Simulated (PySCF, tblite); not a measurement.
# C6H11GaSi: geometry, infrared bands and NMR shifts

Aim: predict the infrared bands and NMR shifts of C6H11GaSi (`C=C[C@@H]([GaH2])[SiH2]C#CC`).

The runs use tblite 0.8.0 and PySCF 2.14.0, with density-fitted response routines of our own; the level of theory stands in each step. All values are computed, except where a source is named. Atoms count from 0, in the outputs and in this text.

## 1. The starting structure

19 atoms, charge 0, multiplicity 1; geometry from: force field or distance geometry start.

Bonds of the start (Å): C0–C1 1.32, C1–C2 1.49, C2–Ga3 2.12, C2–Si4 1.83, Si4–C5 1.81, C5–C6 1.23, C6–C7 1.48, C0–H8 1.09, C0–H9 1.09, C1–H10 1.08, C2–H11 1.10, Ga3–H12 1.60, Ga3–H13 1.42, Si4–H14 1.48, Si4–H15 1.47, C7–H16 1.12, C7–H17 1.10, C7–H18 1.12.

## 2. Optimising the geometry with GFN2-xTB

The job: settings as JSON, then the geometry in Å.

```
{"job": {"kind": "relax", "xc": "GFN2-xTB", "basis": "xTB"}, "charge": 0, "multiplicity": 1}
C     -3.485900     0.706600    -0.657100
C     -2.334600     0.248600    -1.107300
C     -1.036100     0.614900    -0.464700
Ga    -1.471000    -0.604200     1.218000
Si     0.425100    -0.176900    -1.223200
C      1.915500     0.100100    -0.231000
C      2.929100     0.276400     0.438800
C      4.139000     0.493200     1.263100
H     -3.564200     1.388100     0.193300
H     -4.384900     0.376300    -1.178900
H     -2.337400    -0.431800    -1.947600
H     -0.945600     1.692400    -0.239900
H     -2.490000    -1.813200     0.977800
H     -1.506600    -0.083200     2.535300
H      0.119800    -1.619800    -1.359700
H      0.696700     0.283200    -2.587500
H      3.965400     0.168900     2.325200
H      4.388100     1.561000     1.177900
H      4.968000    -0.141100     0.860000
```

Launch:

```bash
$ OMP_NUM_THREADS=1 python probes_run.py task.json out
```

The driver reads the jobs from task.json and runs them one after another.

Output:

```text
step      E/eV     max force
  0    -577.32028    3.183
  1    -577.50073    5.724
  2    -577.64753    2.847
  3    -577.71708    0.895
  4    -577.74223    0.484
  5    -577.76874    0.686
  6    -577.80656    0.395
  7    -577.81936    0.277
  8    -577.83199    0.227
  9    -577.83908    0.241
 10    -577.84738    0.292
 11    -577.85508    0.267
 12    -577.86189    0.175
 13    -577.86749    0.172
 14    -577.87314    0.240
 15    -577.87912    0.269
 16    -577.88490    0.198
 17    -577.88969    0.141
 18    -577.89416    0.155
 19    -577.89885    0.160
 20    -577.90292    0.148
 21    -577.90609    0.115
 22    -577.90869    0.153
 23    -577.91112    0.159
 24    -577.91369    0.115
 25    -577.91610    0.104
 26    -577.91828    0.094
 27    -577.92066    0.144
 28    -577.92335    0.157
 29    -577.92602    0.117
 30    -577.92847    0.101
 31    -577.93069    0.112
 32    -577.93278    0.134
 33    -577.93488    0.132
 34    -577.93689    0.101
 35    -577.93853    0.083
 36    -577.93975    0.075
 37    -577.94059    0.053
 38    -577.94121    0.056
 39    -577.94180    0.056
 40    -577.94235    0.062
 41    -577.94277    0.042
 42    -577.94308    0.042
 43    -577.94336    0.047
 44    -577.94377    0.068
 45    -577.94436    0.085
 46    -577.94505    0.063
 47    -577.94562    0.052
 48    -577.94609    0.046
 49    -577.94659    0.073
 50    -577.94723    0.081
 51    -577.94791    0.083
 52    -577.94856    0.097
 53    -577.94929    0.095
 54    -577.95038    0.108
 55    -577.95206    0.142
 56    -577.95412    0.133
 57    -577.95628    0.126
 58    -577.95860    0.133
 59    -577.96125    0.136
 60    -577.96447    0.145
 61    -577.96742    0.114
 62    -577.96914    0.128
 63    -577.96958    0.169
 64    -577.97165    0.117
 65    -577.97355    0.090
 66    -577.97637    0.118
 67    -577.97851    0.093
 68    -577.98048    0.114
 69    -577.98230    0.105
 70    -577.98489    0.083
 71    -577.98756    0.152
 72    -577.98909    0.140
 73    -577.99175    0.099
 74    -577.99378    0.082
 75    -577.99573    0.086
 76    -577.99802    0.094
 77    -578.00093    0.140
 78    -578.00355    0.134
 79    -578.00688    0.119
 80    -578.00997    0.135
 81    -578.01401    0.142
 82    -578.01750    0.115
 83    -578.01986    0.188
 84    -578.01740    0.256
 85    -578.02531    0.124
 86    -578.02800    0.105
 87    -578.03453    0.080
 88    -578.03583    0.073
 89    -578.03727    0.083
 90    -578.03888    0.090
 91    -578.04127    0.108
 92    -578.04288    0.122
 93    -578.04434    0.105
 94    -578.04548    0.077
 95    -578.04655    0.073
 96    -578.04749    0.073
 97    -578.04824    0.066
 98    -578.04879    0.059
 99    -578.04927    0.053
100    -578.04993    0.064
101    -578.05082    0.089
102    -578.05189    0.079
103    -578.05282    0.060
104    -578.05341    0.048
105    -578.05380    0.085
106    -578.05413    0.162
107    -578.05466    0.059
108    -578.05597    0.153
109    -578.05693    0.184
110    -578.05807    0.125
111    -578.05878    0.063
112    -578.05923    0.088
113    -578.05956    0.057
114    -578.05985    0.029
115    -578.06009    0.032
116    -578.06024    0.031
117    -578.06035    0.020
118    -578.06045    0.025
119    -578.06059    0.026
120    -578.06078    0.034
121    -578.06101    0.037
122    -578.06121    0.028
123    -578.06133    0.025
124    -578.06143    0.025
125    -578.06156    0.025
126    -578.06171    0.026
127    -578.06189    0.032
128    -578.06206    0.028
129    -578.06223    0.025
130    -578.06239    0.031
131    -578.06255    0.034
132    -578.06269    0.030
133    -578.06282    0.026
134    -578.06296    0.025
135    -578.06310    0.022
136    -578.06323    0.027
137    -578.06332    0.022
138    -578.06338    0.014
139    -578.06341    0.014
140    -578.06343    0.013
141    -578.06347    0.017
142    -578.06353    0.020
143    -578.06360    0.020
144    -578.06369    0.024
145    -578.06377    0.023
146    -578.06384    0.018
147    -578.06391    0.021
148    -578.06397    0.021
149    -578.06405    0.019
150    -578.06416    0.021
151    -578.06431    0.023
152    -578.06446    0.038
153    -578.06455    0.037
154    -578.06474    0.037
155    -578.06486    0.025
156    -578.06497    0.018
157    -578.06503    0.013
158    -578.06508    0.015
159    -578.06511    0.015
160    -578.06515    0.014
161    -578.06518    0.012
162    -578.06520    0.011
163    -578.06521    0.008
```

Along the way: (not every step is listed)

```
step  energy from step 0 (eV)  largest force (eV/Å)
   0                   0.0000                3.1832
   1                  -0.1804                5.7244
   2                  -0.3272                2.8471
   3                  -0.3968                0.8954
   4                  -0.4219                0.4844
   5                  -0.4485                0.6857
   6                  -0.4863                0.3952
   7                  -0.4991                0.2775
   8                  -0.5117                0.2268
  23                  -0.5908                0.1585
  38                  -0.6209                0.0558
  53                  -0.6290                0.0952
  68                  -0.6602                0.1137
  83                  -0.6996                0.1885
  98                  -0.7285                0.0592
 113                  -0.7393                0.0569
 128                  -0.7418                0.0282
 143                  -0.7433                0.0200
 158                  -0.7448                0.0152
 159                  -0.7448                0.0153
 160                  -0.7449                0.0145
 161                  -0.7449                0.0119
 162                  -0.7449                0.0107
 163                  -0.7449                0.0078
```

Distances of close pairs at the start and the end, largest changes first:

```
   bond  before (Å)  after (Å)  change (Å)
Ga3–H13       1.417      1.587      +0.170
 C2–Si4       1.827      1.907      +0.080
 C2–Ga3       2.123      2.056      -0.067
 Si4–C5       1.812      1.850      +0.038
  C6–C7       1.480      1.446      -0.034
 C7–H16       1.124      1.090      -0.034
 C7–H18       1.119      1.090      -0.029
  C5–C6       1.228      1.207      -0.021
```

The next job starts from the end point, and lists it.

## 3. Infrared spectrum with GFN2-xTB

The job: settings as JSON, then the geometry in Å.

```
{"job": {"kind": "ir", "xc": "GFN2-xTB", "basis": "xTB"}, "charge": 0, "multiplicity": 1}
C     -3.534821     0.769954    -0.988494
C     -2.434981     0.026969    -1.024664
C     -1.126486     0.423918    -0.461978
Ga    -0.988437    -0.576900     1.328486
Si     0.405607    -0.053436    -1.491721
C      1.820915     0.167736    -0.321583
C      2.700787     0.299432     0.493409
C      3.769689     0.454813     1.454404
H     -3.534122     1.754952    -0.549011
H     -4.465769     0.430648    -1.409969
H     -2.472548    -0.958190    -1.485739
H     -1.123694     1.500062    -0.246311
H     -2.242321    -0.565116     2.315379
H      0.206471    -1.485708     1.843757
H      0.315133    -1.464009    -1.914657
H      0.561651     0.832634    -2.656544
H      3.425545     0.148408     2.442383
H      4.087110     1.496667     1.497393
H      4.620467    -0.163255     1.167998
```

Output:

```text
mode    cm-1     km/mol
  1     -23.9      0.06
  2      23.7      0.02
  3      27.7      0.08
  4      43.2      0.12
  5      75.9      0.13
  6     116.0      1.66
  7     144.4      5.30
  8     154.5      2.43
  9     193.5      9.60
 10     235.7      7.01
 11     308.5      0.36
 12     315.7      3.78
 13     347.0      1.78
 14     365.0     76.69
 15     412.5    133.78
 16     443.8     24.34
 17     504.8    125.25
 18     549.0     16.26
 19     560.1     22.93
 20     644.6     40.84
 21     685.8    439.92
 22     715.0    430.76
 23     758.0     57.92
 24     772.9    235.62
 25     850.3     28.70
 26     936.2     15.43
 27     961.2     24.09
 28    1005.3     22.39
 29    1014.1      5.12
 30    1014.8      5.30
 31    1100.6      0.61
 32    1114.0    103.92
 33    1192.1      5.40
 34    1302.2      6.79
 35    1381.3      4.72
 36    1410.8      9.56
 37    1447.5      6.45
 38    1448.0      6.28
 39    1493.9    423.40
 40    1550.2    762.04
 41    1667.2     79.62
 42    2142.2    310.96
 43    2182.5    345.51
 44    2313.6    230.87
 45    2871.5     37.24
 46    2976.2     50.22
 47    3001.0     15.44
 48    3003.0     16.09
 49    3008.9     22.17
 50    3087.9     22.62
 51    3119.5     49.55
```

Which atoms move in the most intense modes:

```
cm⁻¹  km/mol                                   atoms
 686   439.9  H13 24 %, H15 21 %, H12 19 %, H14 19 %
 715   430.8  H12 24 %, H13 24 %, H15 17 %, H14 16 %
 773   235.6   H15 32 %, H14 28 %, C2 15 %, Si4 13 %
1494   423.4                      H12 72 %, H13 27 %
1550   762.0                      H13 71 %, H12 27 %
2142   311.0                                H14 96 %
2182   345.5                                H15 97 %
2314   230.9                        C6 53 %, C5 46 %
```

## 4. Nuclear shieldings: PBE0/pcSseg-1

Settings changed since step 3:

```diff
@@ -1,2 +1,2 @@
-{"job": {"kind": "ir", "xc": "GFN2-xTB", "basis": "xTB"}, "charge": 0, "multiplicity": 1}
+{"job": {"kind": "nmr", "xc": "PBE0", "basis": "pcSseg-1"}, "charge": 0, "multiplicity": 1}
 C     -3.534821     0.769954    -0.988494
```

With the program's defaults for keys left out, this is: GIAO PBE0/pcSseg-1 NMR shielding, non-relativistic, gas phase.

Output:

```text
coarse grid: 72104 points
cycle   1  E = -2448.4677697779  dE =  1.357e-01  |g| = 1.061e+00  |ddm| = 4.242e+00
cycle   2  E = -2448.3961501203  dE =  7.162e-02  |g| = 1.241e+00  |ddm| = 1.528e+00
cycle   3  E = -2448.5937646257  dE = -1.976e-01  |g| = 1.410e-01  |ddm| = 9.188e-01
cycle   4  E = -2448.5955721455  dE = -1.808e-03  |g| = 1.074e-01  |ddm| = 1.814e-01
cycle   5  E = -2448.5983591132  dE = -2.787e-03  |g| = 1.999e-02  |ddm| = 8.521e-02
cycle   6  E = -2448.5984583910  dE = -9.928e-05  |g| = 3.531e-03  |ddm| = 2.448e-02
cycle   7  E = -2448.5984613787  dE = -2.988e-06  |g| = 1.208e-03  |ddm| = 4.460e-03
final grid: 151560 points
cycle   8  E = -2448.5984948740  dE =  1.746e-07  |g| = 1.525e-03  |ddm| = 3.651e-03
cycle   9  E = -2448.5984943447  dE =  5.294e-07  |g| = 2.097e-03  |ddm| = 2.986e-03
cycle  10  E = -2448.5984954305  dE = -1.086e-06  |g| = 2.865e-04  |ddm| = 1.776e-03
cycle  11  E = -2448.5984954498  dE = -1.924e-08  |g| = 4.702e-05  |ddm| = 2.249e-04
cycle  12  E = -2448.5984954504  dE = -6.112e-10  |g| = 6.725e-06  |ddm| = 4.994e-05
converged SCF energy = -2448.5984954504

GIAO shielding tensors (ppm)
atom      isotropic    diamagn.    paramagn.     s11        s22        s33       span
  0 C       67.208     251.794    -184.586    -43.226     90.399    154.453    197.679
  1 C       44.992     255.959    -210.967    -78.531     55.755    157.752    236.283
  2 C      148.924     258.117    -109.193    118.957    145.373    182.442     63.485
  3 Ga    1152.035    2640.622   -1488.587   1025.429   1059.272   1371.404    345.976
  4 Si     413.821     882.448    -468.627    392.527    400.628    448.307     55.780
  5 C      101.488     260.780    -159.292     12.499     25.513    266.452    253.952
  6 C       70.899     275.286    -204.387    -24.509    -20.619    257.824    282.333
  7 C      180.885     251.306     -70.421    172.325    172.829    197.500     25.175
  8 H       26.236      31.498      -5.262     22.432     25.519     30.756      8.324
  9 H       26.406      27.496      -1.090     23.101     25.377     30.739      7.638
 10 H       25.705      31.026      -5.320     23.108     24.563     29.445      6.337
 11 H       29.325      35.791      -6.466     25.840     29.110     33.024      7.184
 12 H       25.053      29.513      -4.459     20.143     21.102     33.916     13.773
 13 H       24.489      30.786      -6.297     19.484     21.645     32.338     12.853
 14 H       27.028      30.635      -3.607     24.030     25.386     31.667      7.638
 15 H       26.921      29.520      -2.599     23.144     25.161     32.459      9.314
 16 H       29.667      30.986      -1.318     24.395     28.759     35.849     11.454
 17 H       29.675      27.228       2.447     24.637     27.830     36.559     11.922
 18 H       29.574      25.497       4.077     24.509     27.610     36.602     12.093
```

It took 1.9 min on 1 thread of Arm Neoverse N1, shared host; peak memory 1.1 GiB.

Shifts follow as δ = σ(reference) − σ, with reference shieldings (ppm) from runs at the same level and on the same kind of geometry: 1H TMS 31.72, 13C TMS 186.9, 29Si TMS 349.2. The references are single molecules in the gas phase. Atoms listed in one row are averaged.

```
        atoms                                        environment  σ (ppm)  δ (ppm)
           C1                                          alkene CH     45.0    141.9
           C0                               terminal =CH2 carbon     67.2    119.7
           C6                                      alkyne carbon     70.9    116.0
           C5                                      alkyne carbon    101.5     85.4
           C2                 allylic sp3 CH bonded to Ga and Si    148.9     38.0
           C7                          propargylic methyl carbon    180.9      6.0
     H12, H13                       hydrogen on a Ga bonded to C    24.77     6.95
          H10                           hydrogen on an alkene CH    25.71     6.01
           H8                 hydrogen on a terminal =CH2 carbon    26.24     5.48
           H9                 hydrogen on a terminal =CH2 carbon    26.41     5.31
          H15                hydrogen on a silicon bonded to 2 C    26.92     4.80
          H14                hydrogen on a silicon bonded to 2 C    27.03     4.69
          H11  hydrogen on an allylic sp3 CH bonded to Ga and Si    29.32     2.39
H16, H17, H18            hydrogen on a propargylic methyl carbon    29.64     2.08
          Ga3                                Ga bonded to C, 2 H     1152        –
          Si4                         silicon bonded to 2 C, 2 H    413.8    -64.7
```

Charges from the same density, by scheme (e):

```
atoms  Mulliken    IAO  Hirshfeld  ESP fit
   C0     -0.14  -0.34      -0.12    -0.56
   C1     -0.20  -0.12      -0.05    -0.07
   C2     -0.83  -0.63      -0.21    -0.39
  Ga3      0.52   0.53       0.42     0.74
  Si4      0.73   0.78       0.33     0.59
   C5     -0.43  -0.38      -0.18    -0.60
   C6     -0.13   0.01      -0.02     0.31
   C7     -0.16  -0.44      -0.09    -0.54
```

Mayer bond orders: C0–C1 1.95, C1–C2 1.01, C2–Ga3 0.75, C2–Si4 0.86, Si4–C5 0.98, C5–C6 2.54, C6–C7 1.18.

The fields below are evaluated on a grid from the run's orbitals.

Frontier orbitals at PBE0/pcSseg-1, with the share of their density that lies nearest to each atom:

```
orbital  energy (eV)                                   lies on
   HOMO        -6.59  C0 30 %; C1, C2 about 17 % each; Ga3 9 %
   LUMO        -1.63        Ga3 48 %; H12, H13 about 14 % each
```

ELF in a plane through or near 8 of the atoms.

Ten even steps from ' ' (0.00) to '@' (1.00):
```
                                                        
                                                        
                            ..                          
                        ::@@@@@@++                      
                        ==@@@@@@@@..                    
                  ..    --@@@@@@%%                      
                --++++==--++####--    ..::..            
        ....  ..**##**%%%%  ..====..::++++--            
      --%%##::==++%%----@@::==@@##++++##**==****..      
      **@@@@++%%::==##**##::##++::@@::##**##@@@@##      
      ..****--++##**##==  ..**##++##++@@**##@@@@##      
        ..%%@@@@::::::    ::::==**::--####++**##..      
        --@@@@@@--      ....::::::..  --++--..          
        ..@@@@@@..    ::::......==++                    
            ..        ......--%%@@@@%%                  
                            **@@@@@@@@::                
                            ++@@@@@@%%                  
                            ..==**++                    
                                                        
                                                        
```
The map spans 14.7 Å across and 11.1 Å up, centred on the molecule. Atoms in the plane (x, y in Å): C1 (2.6, 0.2), C2 (1.2, 0.1), C5 (-1.6, 0.9), C6 (-2.7, 0.4), C7 (-4.0, -0.2), H9 (4.7, 0.0), H15 (0.3, 2.8), H16 (-4.0, -1.2).

On the surface of density 0.002 e/bohr³ the electrostatic potential runs from -0.82 V near C5 to 2.53 V near Ga3.

## 5. Outcome

| quantity | value |
| --- | --- |
| strongest single infrared mode (GFN2-xTB) | 1550 cm⁻¹, 762 km/mol |
| zero-point energy (GFN2-xTB) | 81.5 kcal/mol |
| 13C shifts against TMS (PBE0/pcSseg-1) | 141.9, 119.7, 116.0, 85.4, 38.0, 6.0 ppm |
| 1H shifts against TMS (PBE0/pcSseg-1, means over atoms taken as alike) | 6.95, 6.01, 5.48, 5.31, 4.80, 4.69, 2.39, 2.08 ppm |
| 29Si shifts against TMS (PBE0/pcSseg-1) | -64.7 ppm |
| shieldings of Ga (PBE0/pcSseg-1) | Ga3 1152.0 ppm |
| surface potential, least and greatest | -0.82 V and 2.53 V |

What this shows: Relaxing lowered the energy by 0.745 eV in 163 steps; the close pair that moved most is Ga3–H13, from 1.417 to 1.587 Å. The lowest mode is imaginary (24i cm⁻¹), so the xTB geometry is not a minimum. The strongest single mode, at 1550 cm⁻¹, moves mainly H13. GFN2-xTB is a fitted tight-binding method: band positions and strengths are rough. Its intensities can rank the bands wrongly. The most deshielded carbon is C1 (alkene CH), at 141.9 ppm: the olefinic region. At PBE0/pcSseg-1: The largest span, 346 ppm, is at Ga3, where the paramagnetic term is -1489 ppm. At PBE0/pcSseg-1, counted by nearest atom on the grid, the HOMO lies on C0 30 %; C1, C2 about 17 % each, the LUMO on Ga3 48 %; H12, H13 about 14 % each. Spin-orbit coupling is left out, which matters for shieldings and couplings at and beside the heavy atoms.
